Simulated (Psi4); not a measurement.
# OMP2/def2-TZVP (core potential, density fitting for correlation) run of InHF2 (SMILES [F][InH][F])

Aim: the energy change on altering one bond length of InHF2 at OMP2/def2-TZVP (core potential, density fitting for correlation), from 2 runs. 

Program for the calculation: Psi4 1.11.

1 further run of the same task is left out (set aside as unsound or not needed). Runs told in other sessions of the task aren't counted.

### Step 1. Starting point

InHF2: 4 atoms, total charge 0, spin state singlet. As SMILES, `[F][InH][F]`. The coordinates come from a PBE0-D4/def2-TZVP relaxation.

Bond lengths: F1–In2 1.935 Å, In2–F3 1.935 Å, In2–H4 1.681 Å. Angles: F1–In2–F3 106.8°, F1–In2–H4 126.6°, F3–In2–H4 126.6°.

### Step 2. The energy at OMP2/def2-TZVP (core potential, density fitting for correlation)

calc.py

```python
import psi4

psi4.set_memory(2200000000)
psi4.set_num_threads(1)
psi4.core.set_output_file('f2hin.out', False)

m = psi4.geometry("""
F     -3.20176297    -1.26384883     0.45674680
In     0.08277000     0.21505083    -0.16705179
F      2.53374479    -1.89860784     1.53294583
H      0.69050593     2.83345535    -1.86100229
units au
symmetry c1
""")

psi4.set_options(dict(puream=True, e_convergence=1e-09, d_convergence=1e-08, scf_type='pk', num_frozen_docc=6))

E, wfn = psi4.energy("omp2/def2-TZVP", molecule=m, return_wfn=True)
print('E =', round(E, 9))
for k, v in sorted(psi4.core.scalar_variables().items()):
    print(f'{k:45s} {v:18.10f}')
```

The run is started by

```
$ python calc.py
```

f2hin.out:

```text
[...]
    !!!  WARNING: ECP capability is in beta. Please check occupations closely.  !!!
[...]
  Running in c1 symmetry.
[...]
  Nuclear repulsion =  126.753633512997339
[...]
  Multiplicity = 1
[...]
  Nalpha       = 20
  Nbeta        = 20
[...]
    Number of basis functions: 118
[...]
   @RHF iter   1:  -388.66527154944083   -1.80480e+00   5.55401e-03 ADIIS/DIIS
[...]
   @RHF iter  12:  -388.80871705382344   -1.25056e-12   2.26862e-09 DIIS
[...]
    Orbital Energies [Eh]
    ---------------------
    Doubly Occupied:
       1A    -26.225667     2A    -26.225658     3A     -5.430540
       4A     -3.695015     5A     -3.684967     6A     -3.684176
       7A     -1.500627     8A     -1.499200     9A     -1.081231
      10A     -1.079410    11A     -1.076537    12A     -1.074117
      13A     -1.066501    14A     -0.647132    15A     -0.594821
      16A     -0.592643    17A     -0.589518    18A     -0.579132
      19A     -0.567915    20A     -0.501870
[...]
  @RHF Final Energy:  -388.80871705382344
   => Energetics <=
    Nuclear Repulsion Energy =            126.7536335129973395
    One-Electron Energy =                -868.3313457195935143
    Two-Electron Energy =                 352.7689951527727317
    Total Energy =                       -388.8087170538234432
[...]
 Multipole Moments:
 ------------------------------------------------------------------------------------
     Multipole            Electronic (a.u.)      Nuclear  (a.u.)        Total (a.u.)
 ------------------------------------------------------------------------------------
 L = 1.  Multiply by 2.5417464519 to convert [e a0] to [Debye]
 Dipole X            :          3.2246573           -2.9377078            0.2869495
 Dipole Y            :         13.8990142          -12.6618979            1.2371163
 Dipole Z            :         -8.9900991            8.1899711           -0.8001280
 Magnitude           :                                                    1.5010002
[...]
	Warning: cc_lambda option is changed to TRUE
	For this residual convergence, default PCG convergence is:     1.00e-07
[...]
	DF-MP2 Total Energy (a.u.)         :  -389.59341932007828
[...]
	DF-MP2 Total Energy (a.u.)         :  -389.61034413616284
[...]
	DF-OMP2 Total Energy (a.u.)        :  -389.61034413614954
[...]
```

On the terminal:

```text
E = -389.610344136
CURRENT CORRELATION ENERGY                         -0.8016270823
CURRENT ENERGY                                   -389.6103441361
CURRENT REFERENCE ENERGY                         -388.8087170538
DD SOLVATION ENERGY                                 0.0000000000
HF KINETIC ENERGY                                 273.1879583307
HF POTENTIAL ENERGY                              -661.9966753845
HF TOTAL ENERGY                                  -388.8087170538
HF VIRIAL RATIO                                     2.4232278737
MP2 CORRELATION ENERGY                             -0.7847022663
MP2 DOUBLES ENERGY                                 -0.7847022663
MP2 SINGLES ENERGY                                  0.0000000000
MP2 TOTAL ENERGY                                 -389.5934193201
NUCLEAR REPULSION ENERGY                          126.7536335130
OMP2 CORRELATION ENERGY                            -0.8016270823
OMP2 REFERENCE CORRECTION ENERGY                    0.0183079909
OMP2 TOTAL ENERGY                                -389.6103441361
ONE-ELECTRON ENERGY                              -868.3313457196
PCM POLARIZATION ENERGY                             0.0000000000
PE ENERGY                                           0.0000000000
SCF ITERATION ENERGY                             -388.8087170538
SCF ITERATIONS                                     12.0000000000
SCF TOTAL ENERGY                                 -388.8087170538
SCS(N)-MP2 CORRELATION ENERGY                     388.8087170538
SCS(N)-MP2 TOTAL ENERGY                             0.0000000000
SCS(N)-OMP2 CORRELATION ENERGY                    388.8087170538
SCS(N)-OMP2 TOTAL ENERGY                            0.0000000000
SCS-MP2 CORRELATION ENERGY                        388.8087170538
SCS-MP2 TOTAL ENERGY                                0.0000000000
SCS-OMP2 CORRELATION ENERGY                       388.8087170538
SCS-OMP2 TOTAL ENERGY                               0.0000000000
SOS-MP2 CORRELATION ENERGY                        388.8087170538
SOS-MP2 TOTAL ENERGY                                0.0000000000
SOS-OMP2 CORRELATION ENERGY                       388.8087170538
SOS-OMP2 TOTAL ENERGY                               0.0000000000
TWO-ELECTRON ENERGY                               352.7689951528
```

It took 32 s on 1 thread of Intel Xeon 6975P-C (Granite Rapids), shared host; peak memory 0.56 GiB.

### Step 3. The distorted shape

calc.inp

```
memory 2200 mb

molecule mol {
  0 1
  F
  In 1 1.934534
  F 2 1.934562 1 106.8052
  H 2 2.522 1 126.59953 3 179.99453
  symmetry c1
}

set globals {
  basis           def2-TZVP
  puream          true
  e_convergence   1e-09
  d_convergence   1e-08
  scf_type        pk
  num_frozen_docc 6
}

result, w = energy('omp2', return_wfn=True)
```

The run is started by

```
$ psi4 calc.inp calc.out -n 1
```

calc.out:

```text
[...]
    !!!  WARNING: ECP capability is in beta. Please check occupations closely.  !!!
[...]
  Running in c1 symmetry.
[...]
  Nuclear repulsion =  123.990778723734465
[...]
  Multiplicity = 1
[...]
  Nalpha       = 20
  Nbeta        = 20
[...]
    Number of basis functions: 118
[...]
   @RHF iter   1:  -388.58184706763916   -1.86400e+00   5.58389e-03 DIIS/ADIIS
[...]
   @RHF iter  12:  -388.73156608219074   -1.64846e-12   2.79148e-09 DIIS
[...]
    Orbital Energies [Eh]
    ---------------------
    Doubly Occupied:
       1A    -26.242037     2A    -26.242029     3A     -5.455372
       4A     -3.720494     5A     -3.710568     6A     -3.709579
       7A     -1.515104     8A     -1.513822     9A     -1.103982
      10A     -1.103857    11A     -1.101653    12A     -1.093392
      13A     -1.091454    14A     -0.653163    15A     -0.604471
      16A     -0.604112    17A     -0.602536    18A     -0.593877
      19A     -0.582077    20A     -0.408068
[...]
  @RHF Final Energy:  -388.73156608219074
   => Energetics <=
    Nuclear Repulsion Energy =            123.9907787237344650
    One-Electron Energy =                -862.1413992842149128
    Two-Electron Energy =                 349.4190544782896950
    Total Energy =                       -388.7315660821907386
[...]
 Multipole Moments:
 ------------------------------------------------------------------------------------
     Multipole            Electronic (a.u.)      Nuclear  (a.u.)        Total (a.u.)
 ------------------------------------------------------------------------------------
 L = 1.  Multiply by 2.5417464519 to convert [e a0] to [Debye]
 Dipole X            :         -0.0003661            0.0002696           -0.0000965
 Dipole Y            :         12.2587926          -11.3931162            0.8656764
 Dipole Z            :          9.1028273           -8.4600948            0.6427324
 Magnitude           :                                                    1.0781933
[...]
	Warning: cc_lambda option is changed to TRUE
	For this residual convergence, default PCG convergence is:     1.00e-07
[...]
	DF-MP2 Total Energy (a.u.)         :  -389.51605919232776
[...]
	DF-MP2 Total Energy (a.u.)         :  -389.53579718056778
[...]
	DF-OMP2 Total Energy (a.u.)        :  -389.53579718053686
[...]
```

It took 29 s on 1 thread of Intel Xeon 6975P-C (Granite Rapids), shared host; peak memory 0.57 GiB.

### Step 4. Results

At OMP2/def2-TZVP (core potential, density fitting for correlation), 6 core orbitals frozen:

| quantity | value |
| --- | --- |
| first shape: total energy | -389.61034 Eh |
| first shape: HOMO energy (Hartree–Fock orbitals) | -13.66 eV |
| first shape: LUMO energy (Hartree–Fock orbitals) | 0.54 eV |
| first shape: HOMO–LUMO gap (Hartree–Fock orbitals) | 14.19 eV |
| first shape: correlation energy (6 core orbitals frozen) | -801.6 mEh |
| distorted shape: total energy | -389.53580 Eh |
| distorted shape: HOMO energy (Hartree–Fock orbitals) | -11.10 eV |
| distorted shape: LUMO energy (Hartree–Fock orbitals) | -0.83 eV |
| distorted shape: HOMO–LUMO gap (Hartree–Fock orbitals) | 10.28 eV |
| distorted shape: correlation energy (6 core orbitals frozen) | -804.2 mEh |
| energy change with the In2–H4 bond stretched from 1.681 to 2.522 Å | 2.029 eV |

What this shows: With the In2–H4 bond stretched from 1.681 to 2.522 Å the energy rises by 2.03 eV (47 kcal/mol). The first shape isn't relaxed at this level, so the change isn't measured from a minimum.
